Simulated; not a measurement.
**CO₂Pt: energies up the ladder**

The task here is to estimate one member of a computed series from the others.

Program: an electronic-structure code. Level of theory: the levels named in each step. These are calculated values, not measurements.

### The structure to begin with

Bond lengths: O1–C2 1.195 Å, C2–O3 1.158 Å, O1–Pt4 2.095 Å, C2–Pt4 2.072 Å. Angles: O1–C2–O3 159.4°, O1–C2–Pt4 74.4°, O3–C2–Pt4 126.3°, C2–O1–Pt4 72.3°, O1–Pt4–C2 33.3°.

As a file:

```xyz
4

O    -0.4591   -1.5297    0.7403
C    -1.1847   -0.6150    0.9970
O    -2.0733   -0.0327    1.4587
Pt    0.2806    0.1660   -0.2417
```

Set-up of the first run:

input.yaml

```yaml
crystal:
  periodic: [false, false, false]
  atoms:
    - { symbol: O, position_ang: [-0.45905, -1.52971, 0.74032] }
    - { symbol: C, position_ang: [-1.18467, -0.61504, 0.99695] }
    - { symbol: O, position_ang: [-2.07334, -0.03273, 1.45871] }
    - { symbol: Pt, position_ang: [0.28062, 0.16601, -0.24173] }
basis:
  gaussian: { orbitals: def2-SVPD }
hamiltonian:
  xc: pbe
  dispersion: d4
relax:
  f_tol: 0.03
  max_steps: 200
```

The run is started by

```sh
$ dft run input.yaml --threads 4 --pin off --max-ram 10240MiB --backend cpu --events-out ev --progress --plain --runs-dir out
```

Steps of the session up to this table: A rough first relaxation, PBE-D4/def2-SVPD; Relaxation, PBE0-D4/def2-TZVPPD; Frequencies, PBE0-D4/def2-TZVPPD; Single point, PBE-D4/def2-TZVPPD; Single point, r2SCAN-D4/def2-TZVPPD; Single point, B3LYP-D4/def2-TZVPPD; Single point, wB97M-V/def2-TZVPPD; Single point, B2PLYP/def2-TZVPPD; Single point, LDA/def2-TZVPPD; Single point, PBE0-D4/def2-SVPD; Single point, PBE-D4/def2-SVPD; The anion of multiplicity 2 at the same geometry, PBE0-D4/def2-TZVPPD; The anion of multiplicity 2 at the same geometry, PBE-D4/def2-TZVPPD; The anion of multiplicity 2 at the same geometry, r2SCAN-D4/def2-TZVPPD; The anion of multiplicity 2 at the same geometry, B3LYP-D4/def2-TZVPPD; The anion of multiplicity 2 at the same geometry, wB97M-V/def2-TZVPPD; The anion of multiplicity 2 at the same geometry, B2PLYP/def2-TZVPPD.

One of the session's tables, all rows but one given; the rest of the session is left out.

It belongs to the step «Vertical electron affinity». 

| level | vertical electron affinity (eV) |
| --- | --- |
| PBE-D4/def2-TZVPPD | 2.002 |
| r2SCAN-D4/def2-TZVPPD | 2.085 |
| B3LYP-D4/def2-TZVPPD | 2.029 |
| wB97M-V/def2-TZVPPD | ? |
| B2PLYP/def2-TZVPPD | 1.918 |

Q: Estimate the row for wB97M-V/def2-TZVPPD from the others.

As computed: vertical electron affinity (eV): 1.700. In the column «vertical electron affinity (eV)» it is the lowest.

Run times: 17 timed runs behind this (inputs of 4 atoms) took 1.8 to 60 s of wall time each (median 8.7 s), on 4 threads of Intel Xeon at 2.5 GHz (Skylake/Cascade Lake). Among them: PBE0-D4/def2-SVPD single point, 1.8 s; r2SCAN-D4/def2-TZVPPD single point, 4.1 s; LDA/def2-TZVPPD single point, 6.2 s; PBE-D4/def2-TZVPPD single point, 8.7 s; wB97M-V/def2-TZVPPD single point, 11 s; PBE0-D4/def2-TZVPPD vibrational analysis, 60 s. The times give a sense of scale, and aren't a controlled comparison. The hosts were shared, and the program was a development build.
